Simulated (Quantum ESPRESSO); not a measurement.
The system is LiSiP.

```
CELL_PARAMETERS angstrom
2.02883 -2.15990 0.00000
2.02883 2.15990 0.00000
0.00000 0.00000 5.44505
ATOMIC_POSITIONS crystal
Li 0.50000 0.50000 0.50000
Si 0.50000 0.50000 0.00000
P 0.00000 0.00000 0.00000
```

The cell was built by a generator and needn't be a form met in nature.

Base run:

```yaml
Program: Quantum ESPRESSO 7.5
Functional: PBE
Potentials_or_basis: SSSP 1.3 efficiency PBE
Cutoff: 748 eV
Density_cutoff: 5987 eV
k_mesh: 9 × 9 × 5
Occupations: fermi-dirac, width 0.05 eV
Spin: no spin polarisation
```

Its results: band gap on the k mesh none (metal or under the smearing width); pressure 33.4 GPa.

**Question.** The run is repeated on the same cell with these changes: potentials or basis from SSSP 1.3 efficiency PBE to JTH 2.0 PBE; cutoff from 748 eV to 490 eV; density cutoff from 5987 eV to 2939 eV; occupations from fermi-dirac, width 0.05 eV to cold, width 0.05 eV. What comes out?

**Answer.** Band gap on the k mesh none (metal or under the smearing width); pressure 32.9 GPa.

Caveats: the pressure on the cell as given is tens of GPa; the cutoff is low for these files, which shifts pressure and relaxed volume (some runs).

Not every run made on this cell is shown here.

Wall time of the runs with 3 atoms in the input: PBE band structure, 26 s; PBE single point, 36 s. They ran on one thread of Intel Xeon Platinum 8375C (Ice Lake). The times give a sense of scale, and aren't a controlled comparison. The hosts were shared, so the times are rough.
